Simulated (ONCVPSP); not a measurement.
# An ONCV potential for platinum, from input to tests

Aim: build the potential from the settings below, then test how well it stands in for the atom: other configurations, scattering, ghost states and the plane-wave cutoff that it needs.

Program: ONCVPSP 4.0.1.1 (patched build). Reference atom: PBE, scalar-relativistic, spherical and spin-unpolarised. All values are calculated.

## Step 1: Settings

The settings as typed:

- element: platinum (Pt, Z = 78)
- type: optimised norm-conserving Vanderbilt (ONCV)
- frozen core: [Kr] 4d10 4f14 5s2
- valence charge: 16
- reference configuration: 5p6 5d9 6s1
- partial waves: 6s: rc 2.10 bohr, ncon 4, nbas 7, qcut 2.6 1/bohr, 1 projector; 5p: rc 1.65 bohr, ncon 3, nbas 6, qcut 6.9 1/bohr, 3 projectors, debl 1.5 Ha; 5d: rc 2.25 bohr, ncon 4, nbas 9, qcut 6.4 1/bohr, 2 projectors, debl 1.2 Ha; f scattering state at 0.36 Ha: rc 2.20 bohr, ncon 5, nbas 9, qcut 4.9 1/bohr, 2 projectors, debl 1.3 Ha
- local potential: polynomial inside 1.15 bohr (lpopt 5, dvloc0 3 Ha)
- core correction: not asked for

The outer shells as boxes (Hund's rule for the drawing; the calculation is spin-unpolarised):

```
[Kr] core
4d [↑↓][↑↓][↑↓][↑↓][↑↓]
4f [↑↓][↑↓][↑↓][↑↓][↑↓][↑↓][↑↓]
5s [↑↓]
5p [↑↓][↑↓][↑↓]
5d [↑↓][↑↓][↑↓][↑↓][↑ ]
6s [↑ ]
```

An earlier all-electron run gives the scale for the radii.

All-electron outer shells of the reference configuration (PBE, scalar-relativistic, ld1.x):

| shell | level (eV) | outermost node (bohr) | outermost maximum (bohr) |
| --- | --- | --- | --- |
| 4f | -70.08 | – | 0.38 |
| 5p | -56.02 | 0.53 | 0.98 |
| 5d | -6.14 | 0.57 | 1.26 |
| 6s | -5.66 | 1.14 | 2.38 |
| 6p | -0.84 | 1.36 | 3.69 |

## Step 2: The generation run

Pt.dat

```
# ATOM AND REFERENCE CONFIGURATION
# atsym  z   nc   nv     iexc    psfile
  Pt 78.00   11    3        4      upf
#
#   n    l    f
    1    0    2.00
    2    0    2.00
    2    1    6.00
    3    0    2.00
    3    1    6.00
    3    2   10.00
    4    0    2.00
    4    1    6.00
    4    2   10.00
    4    3   14.00
    5    0    2.00
    5    1    6.00
    5    2    9.00
    6    0    1.00
#
# PSEUDOPOTENTIAL AND OPTIMIZATION
# lmax
    3
#
#   l,   rc,      ep,       ncon, nbas, qcut
    0    2.10    0.00    4    7    2.60
    1    1.65    0.00    3    6    6.90
    2    2.25    0.00    4    9    6.40
    3    2.20    0.36    5    9    4.90
#
# LOCAL POTENTIAL
# lloc, lpopt,  rc(5),   dvloc0
    4    5    1.15    3.00
#
# VANDERBILT-KLEINMAN-BYLANDER PROJECTORs
# l, nproj, debl
    0    1    2.80
    1    3    1.50
    2    2    1.20
    3    2    1.30
#
# MODEL CORE CHARGE
# icmod, fcfact, rcfact
    0    0.00    0.00
#
# LOG DERIVATIVE ANALYSIS
# epsh1, epsh2, depsh
   -4.00    5.00    0.02
#
# OUTPUT GRID
# rlmax, drl
    6.00    0.01
#
# TEST CONFIGURATIONS
# ncnf
    4
# nvcnf
#   n    l    f
    3
    5    1    6.00
    5    2    9.00
    6    0    0.00
#
    3
    5    1    6.00
    5    2    8.00
    6    0    0.00
#
    3
    5    1    6.00
    5    2    7.00
    6    0    0.00
#
    3
    5    1    6.00
    5    2    8.00
    6    0    2.00
#
```

Command:

```bash
$ oncvpsp.x < Pt.dat > Pt.out
```

What the program wrote to Pt.out (without the consistency checks and plot data):

```text
ONCVPSP  (Optimized Norm-Conservinng Vanderbilt PSeudopotential)
scalar-relativistic version 4.0.1.1, modified

#   n    l    f        energy (Ha)
    1    0    2.00    -2.8825898E+03
    2    0    2.00    -5.0638549E+02
    2    1    6.00    -4.3878888E+02
    3    0    2.00    -1.1894639E+02
    3    1    6.00    -9.9265241E+01
    3    2   10.00    -7.7944108E+01
    4    0    2.00    -2.5560096E+01
    4    1    6.00    -1.9107263E+01
    4    2   10.00    -1.1275922E+01
    4    3   14.00    -2.5752918E+00
    5    0    2.00    -3.7417935E+00
    5    1    6.00    -2.0586542E+00
    5    2    9.00    -2.2568882E-01
    6    0    1.00    -2.0797764E-01

Reference configufation results
  iterations    29
  all-electron total energy (Ha)   -1.84135155D+04

Begin loop to  construct optimized pseudo wave functions
and semi-local pseudopoentials for all angular momenta

Calculating optimized projector #   1

 for l=   0

    Fraction of norm inside rc  0.225495
    Optimizing pswf for qcut=   2.59 a_B^-1,  ecut=   3.36 Ha
    Residual kinetic energy error=  3.94D-03 Ha

    Energy error per electron        Cutoff
         Ha          eV             Ha
         0.01000     0.27211        2.67
         0.00100     0.02721        6.37
         0.00010     0.00272       16.00
         0.00001     0.00027       20.46

WARNING wellstate: negative energy specified for n= 6 l=  1
WARNING scattering state with energy  0.25000000
WARNING will be used for the first projector

   Wellstate for l =  1  n =  6
     eigenvalue =   0.2500
     asymptotic potential =   0.7500
     half-point radius =  3.5500

   Wellstate for l =  1  n =  7
     eigenvalue =   1.7500
     asymptotic potential =   2.2500
     half-point radius =  3.4886

Calculating optimized projector #   1

 for l=   1

    Fraction of norm inside rc  0.914741
    Optimizing pswf for qcut=   6.89 a_B^-1,  ecut=  23.73 Ha
    Residual kinetic energy error=  6.37D-06 Ha

    Energy error per electron        Cutoff
         Ha          eV             Ha
         0.01000     0.27211       11.47
         0.00100     0.02721       14.38
         0.00010     0.00272       16.67
         0.00001     0.00027       20.34

Calculating optimized projector #   2

 for l=   1

    Fraction of norm inside rc  0.072269
    Optimizing pswf for qcut=   6.89 a_B^-1,  ecut=  23.73 Ha
    Residual kinetic energy error=  1.54D-05 Ha

    Energy error per electron        Cutoff
         Ha          eV             Ha
         0.01000     0.27211        9.57
         0.00100     0.02721       12.61
         0.00010     0.00272       15.08
         0.00001     0.00027       27.23

Calculating optimized projector #   3

 for l=   1

    Fraction of norm inside rc  0.089526
    Optimizing pswf for qcut=   6.89 a_B^-1,  ecut=  23.73 Ha
    Residual kinetic energy error=  5.75D-05 Ha

    Energy error per electron        Cutoff
         Ha          eV             Ha
         0.01000     0.27211       10.29
         0.00100     0.02721       13.42
         0.00010     0.00272       21.81
         0.00001     0.00027       37.34

   Wellstate for l =  2  n =  7
     eigenvalue =   0.9743
     asymptotic potential =   1.4743
     half-point radius =  5.9249

Calculating optimized projector #   1

 for l=   2

    Fraction of norm inside rc  0.808698
    Optimizing pswf for qcut=   6.40 a_B^-1,  ecut=  20.50 Ha
    Residual kinetic energy error=  4.54D-06 Ha

    Energy error per electron        Cutoff
         Ha          eV             Ha
         0.01000     0.27211       12.48
         0.00100     0.02721       15.44
         0.00010     0.00272       17.79
         0.00001     0.00027       20.05

Calculating optimized projector #   2

 for l=   2

    Fraction of norm inside rc  0.089572
    Optimizing pswf for qcut=   6.40 a_B^-1,  ecut=  20.50 Ha
    Residual kinetic energy error=  5.04D-06 Ha

    Energy error per electron        Cutoff
         Ha          eV             Ha
         0.01000     0.27211       11.22
         0.00100     0.02721       14.89
         0.00010     0.00272       17.63
         0.00001     0.00027       19.95

   Wellstate for l =  3  n =  5
     eigenvalue =   0.3600
     asymptotic potential =   0.8600
     half-point radius =  8.0097

   Wellstate for l =  3  n =  6
     eigenvalue =   1.6600
     asymptotic potential =   2.1600
     half-point radius =  4.1992

Calculating optimized projector #   1

 for l=   3

    Fraction of norm inside rc  0.013301
    Optimizing pswf for qcut=   4.90 a_B^-1,  ecut=  12.02 Ha
    Residual kinetic energy error=  3.40D-05 Ha

    Energy error per electron        Cutoff
         Ha          eV             Ha
         0.01000     0.27211        1.72
         0.00100     0.02721        5.71
         0.00010     0.00272       10.12
         0.00001     0.00027       21.89

Calculating optimized projector #   2

 for l=   3

    Fraction of norm inside rc  0.331946
    Optimizing pswf for qcut=   4.90 a_B^-1,  ecut=  12.02 Ha
    Residual kinetic energy error=  8.28D-03 Ha

    Energy error per electron        Cutoff
         Ha          eV             Ha
         0.01000     0.27211       11.61
         0.00100     0.02721       16.56
         0.00010     0.00272       43.96
         0.00001     0.00027       75.57

Construct Vanderbilt / Kleinmman-Bylander projectors

B matrix Hermiticity error, ll=   1
   1   2    3.6346E-04
   1   3   -6.1351E-04
   2   3    9.8996E-05

  Orthonormal projector coefficients  1.0307E+01  2.9134E+00  5.9760E-01

B matrix Hermiticity error, ll=   2
   1   2   -1.0476E-04

  Orthonormal projector coefficients  3.6997E+00 -9.7295E-01

B matrix Hermiticity error, ll=   3
   1   2    1.4901E-05

  Orthonormal projector coefficients -1.7044E+02  2.9951E+00

Pseudoatom total energy  -88.018754

Diagnostic tests using Vanderbilt-Kleinman-Bylander pseudopotentials
  1 or more projectors used as specified by nproj input data

   l    rcore       rmatch      e in        delta e   norm test  slope test

   0   2.1008182   2.1646036  -0.2079776  -0.0000003   1.0000011   0.9999918

   1   1.6537477   1.7039590  -2.0586542   0.0000128   1.0002222   1.0002308
   1   1.6537477   1.7039590   0.2500000   0.0000524   1.0003754   1.0003754
   1   1.6537477   1.7039590   1.7500000   0.0001213   1.0003525   1.0003525

   2   2.2571698   2.3257024  -0.2256888  -0.0000024   1.0000964   1.0000995
   2   2.2571698   2.3257024   0.9743112   0.0000067   1.0001883   1.0001883

   3   2.2038007   2.2707129   0.3600000   0.0000126   1.0000807   1.0000807
   3   2.2038007   2.2707129   1.6600000   0.0000211   1.0000365   1.0000365

 Testing for bound ghosts
   n   l    E NL Schr. Eq   E Basis Diag.   E Cutoff

       0                       -7.413743     28.15  WARNING - GHOST(-)
   1   0       -0.207978       -0.199196     28.15

   2   1       -2.058641       -2.058651     81.94

   3   2       -0.225691       -0.225353     87.11

       3                     -136.199467    100.80  WARNING - GHOST(-)

 Testing for highly-localized positive-energy ghosts
       l    <radius>/rc     E Basis Diag.   E Cutoff

       3        0.431448       32.260627    100.80  WARNING - GHOST(+)

Test configuration 0

   n   l     f        eae           eps        diff
   1   0  2.0000-2882.58977367
   2   0  2.0000 -506.38549181
   2   1  6.0000 -438.78887724
   3   0  2.0000 -118.94638657
   3   1  6.0000  -99.26524108
   3   2 10.0000  -77.94410828
   4   0  2.0000  -25.56009571
   4   1  6.0000  -19.10726267
   4   2 10.0000  -11.27592159
   4   3 14.0000   -2.57529182
   5   0  2.0000   -3.74179352
   5   1  6.0000   -2.05865417   -2.05864133    1.28D-05
   5   2  9.0000   -0.22568882   -0.22569118   -2.36D-06
   6   0  1.0000   -0.20797764   -0.20797796   -3.20D-07

    Total energies and differences
      AE_ref= -1.84135155D+04  AE_tst= -1.84135155D+04  dif=  0.00D+00
      PS_ref= -8.80187537D+01  PS_tst= -8.80187537D+01  dif=  4.55D-13
      PSP excitation error= -4.55D-13

Test configuration 1

   n   l     f        eae           eps        diff
   1   0  2.0000-2882.89240984
   2   0  2.0000 -506.68531004
   2   1  6.0000 -439.08875233
   3   0  2.0000 -119.24688898
   3   1  6.0000  -99.56574982
   3   2 10.0000  -78.24436605
   4   0  2.0000  -25.86106209
   4   1  6.0000  -19.40820667
   4   2 10.0000  -11.57675623
   4   3 14.0000   -2.87621042
   5   0  2.0000   -4.04436786
   5   1  6.0000   -2.36315234   -2.36049850    2.65D-03
   5   2  9.0000   -0.52566799   -0.52546701    2.01D-04

    Total energies and differences
      AE_ref= -1.84135155D+04  AE_tst= -1.84131776D+04  dif=  3.38D-01
      PS_ref= -8.80187537D+01  PS_tst= -8.76804565D+01  dif=  3.38D-01
      PSP excitation error= -4.13D-04

Test configuration 2

psatom: WARNING lschvkbb convergence error n,l,iter=   1   0  46
ea(ii),et,emin,emax -7.100491E-01 -7.248883E-01 -7.248883E-01 -7.248883E-01
run_config: WARNING for fully non-local PS atom, stg. 1
 WARNING no output for configuration 3

Test configuration 3

psatom: WARNING lschvkbb convergence error n,l,iter=   1   0  28
ea(ii),et,emin,emax -6.441998E-01 -6.676097E-01 -6.676097E-01 -6.676097E-01
run_config: WARNING for fully non-local PS atom, stg. 1
 WARNING no output for configuration 4

Test configuration 4

   n   l     f        eae           eps        diff
   1   0  2.0000-2882.69186374
   2   0  2.0000 -506.49189734
   2   1  6.0000 -438.89517576
   3   0  2.0000 -119.05169226
   3   1  6.0000  -99.37053519
   3   2 10.0000  -78.04980135
   4   0  2.0000  -25.66477311
   4   1  6.0000  -19.21198244
   4   2 10.0000  -11.38081684
   4   3 14.0000   -2.67996835
   5   0  2.0000   -3.84261243
   5   1  6.0000   -2.15330503   -2.15601692   -2.71D-03
   5   2  8.0000   -0.29566332   -0.29554827    1.15D-04
   6   0  2.0000   -0.23894973   -0.23819384    7.56D-04

    Total energies and differences
      AE_ref= -1.84135155D+04  AE_tst= -1.84134786D+04  dif=  3.69D-02
      PS_ref= -8.80187537D+01  PS_tst= -8.79816355D+01  dif=  3.71D-02
      PSP excitation error= -1.99D-04
```

Run time: 6.6 s. Hardware: 1 thread of Neoverse-N1, shared host.

The projector energies used in the p channel were -2.059, 0.250, 1.750 Ha; the program set a typed value aside.

All-electron and pseudo partial waves u(r) = r·R(r), from the program's wave files:

| r (bohr) | 5p AE | 5p PS |
| --- | --- | --- |
| 0.113 | 0.3450 | 0.0379 |
| 0.225 | -0.0849 | 0.1444 |
| 0.338 | -0.5936 | 0.3045 |
| 0.450 | -0.3518 | 0.4912 |
| 0.563 | 0.1805 | 0.6806 |
| 0.675 | 0.6499 | 0.8439 |
| 0.788 | 0.9540 | 0.9649 |
| 0.900 | 1.0939 | 1.0311 |
| 1.013 | 1.1136 | 1.0423 |
| 1.125 | 1.0569 | 1.0047 |
| 1.238 | 0.9580 | 0.9294 |
| 1.350 | 0.8429 | 0.8313 |
| 1.463 | 0.7248 | 0.7219 |
| 1.575 | 0.6144 | 0.6141 |
| 1.688 | 0.5139 | 0.5138 |
| 1.800 | 0.4267 | 0.4266 |
| 1.913 | 0.3513 | 0.3513 |
| 2.025 | 0.2882 | 0.2882 |
| 2.138 | 0.2350 | 0.2350 |
| 2.250 | 0.1914 | 0.1913 |
| 2.363 | 0.1551 | 0.1550 |
| 2.475 | 0.1256 | 0.1256 |
| 2.588 | 0.1014 | 0.1013 |
| 2.700 | 0.0818 | 0.0818 |
| 2.813 | 0.0658 | 0.0658 |
| 2.925 | 0.0530 | 0.0530 |

## Step 3: The configuration tests of the same run

2 tests gave no usable energy difference (5p6 5d8 6s0; 5p6 5d7 6s0).

The tests as a table, with energies relative to 5p6 5d9 6s1.

| valence configuration | charge | ΔE all-electron (eV) | error AE − PS (meV) |
| --- | --- | --- | --- |
| 5p6 5d9 6s0 | +1 | 9.194 | -11 |
| 5p6 5d8 6s2 | 0 | 1.005 | -5.4 |

## Step 4: Scattering by logarithmic derivatives

Taken from the files of the generation run. The phase is arctan(r·R′/R) of the radial function R, unwrapped, with energies in Ha. A pole is an energy at which the radial function vanishes at the test radius. The pseudo phase is shifted by a multiple of π to meet the all-electron one at the reference energy. Levels narrower than the energy grid can be missing from the poles. The last column is the largest difference on the grid between −0.5 and +0.5 Ha.

| channel | radius (bohr) | reference (Ha) | poles AE | poles PS | window around the reference with phases within 0.05 rad (Ha) | largest difference near zero (rad) |
| --- | --- | --- | --- | --- | --- | --- |
| s | 2.13 | -0.21 | -3.71, 2.23 | 1.12, 3.52 | -3.4 to 0.6 | 0.026 |
| p | 1.67 | -2.06 | -1.45 | -1.45 | the whole range | 0.000 |
| d | 2.28 | -0.23 | 0.14, 4.49 | 0.14, 4.55 | the whole range | 0.000 |
| f | 2.23 | 0.36 | -2.56, 2.50 | 2.50 | -2.6 to 3.9 | 0.000 |

Phases (rad) along the scan:

```
E (Ha)    s AE    s PS    p AE    p PS
 -3.98   1.261  -1.796   1.150   1.150
 -3.50  -1.749  -1.819   1.017   1.017
 -3.02  -1.816  -1.849   0.660   0.660
 -2.54  -1.865  -1.890  -0.532  -0.532
 -2.06  -1.929  -1.952  -1.306  -1.306
 -1.58  -2.031  -2.056  -1.535  -1.535
 -1.10  -2.234  -2.261  -1.648  -1.648
 -0.62  -2.753  -2.772  -1.729  -1.729
 -0.14  -3.735  -3.736  -1.803  -1.803
  0.34  -4.274  -4.299  -1.888  -1.888
  0.82  -4.486  -4.559  -2.002  -2.002
  1.30  -4.594  -4.884  -2.187  -2.187
  1.78  -4.663  -7.461  -2.536  -2.536
  2.26  -4.716  -7.702  -3.170  -3.170
  2.74  -4.762  -7.780  -3.808  -3.808
  3.22  -4.810  -7.829  -4.157  -4.157
  3.70  -4.868  -7.868  -4.338  -4.337
  4.18  -4.955  -7.905  -4.443  -4.443
  4.66  -5.125  -7.946  -4.512  -4.512
```

## Step 5: Convergence and ghost test

From the same output: the cutoffs (Ha) at which the residual kinetic energy of the hardest occupied pseudo-wave falls to 1 and 0.1 mHa per electron are 15 Ha and 18 Ha.

The program's own ghost test: GHOST(-) flagged for s at -201.7 eV, f at -3706.2 eV; GHOST(+) flagged for f at 877.9 eV.

Cutoff (Ha) at which the first wave of each channel reaches a given error (Ha per electron):

| error | s | p | d | f |
| --- | --- | --- | --- | --- |
| 1.0e-02 | 2.7 | 11.5 | 12.5 | 1.7 |
| 3.2e-03 | 3.6 | 13.0 | 14.0 | 3.4 |
| 1.0e-03 | 6.4 | 14.4 | 15.4 | 5.7 |
| 3.2e-04 | 9.3 | 15.6 | 16.6 | 8.1 |
| 1.0e-04 | 16.0 | 16.7 | 17.8 | 10.1 |
| 3.2e-05 | 18.6 | 17.7 | 18.9 | 12.2 |
| 1.0e-05 | 20.5 | 20.3 | 20.0 | 21.9 |

## Step 6: Results

| quantity | value |
| --- | --- |
| cutoffs for 1 and 0.1 mHa per electron, occupied waves | 15 Ha and 18 Ha |
| bound ghosts | s at -201.74 eV, f at -3706.18 eV |
| GHOST(+) flags | f at 878 eV |
| largest test error (AE − PS) | -11 meV, for 5p6 5d9 6s0 (2 tests unsolved) |
| largest phase difference near zero energy, channels read | 0.026 rad |
| projector energies reset by the program | p: -2.059, 0.250, 1.750 Ha |

In words: A bound ghost (s, f) makes it unfit for use: electrons can fall into a state that the atom doesn't have. The worst unpolarised test, 5p6 5d9 6s0, is off by 11 meV on 9.2 eV; by total energies transferability rates as good where solved. Atomic tests can pass in spite of a ghost, since they solve only for the levels asked. Of the tests 2 gave no usable energy difference, which is a warning in itself. By its cutoff, 15 Ha for the looser tolerance, it is soft on the atom at that tolerance. Near zero energy the phases of the channels with partial waves agree within 0.026 rad. The program also flags highly localised states, GHOST(+) (f).
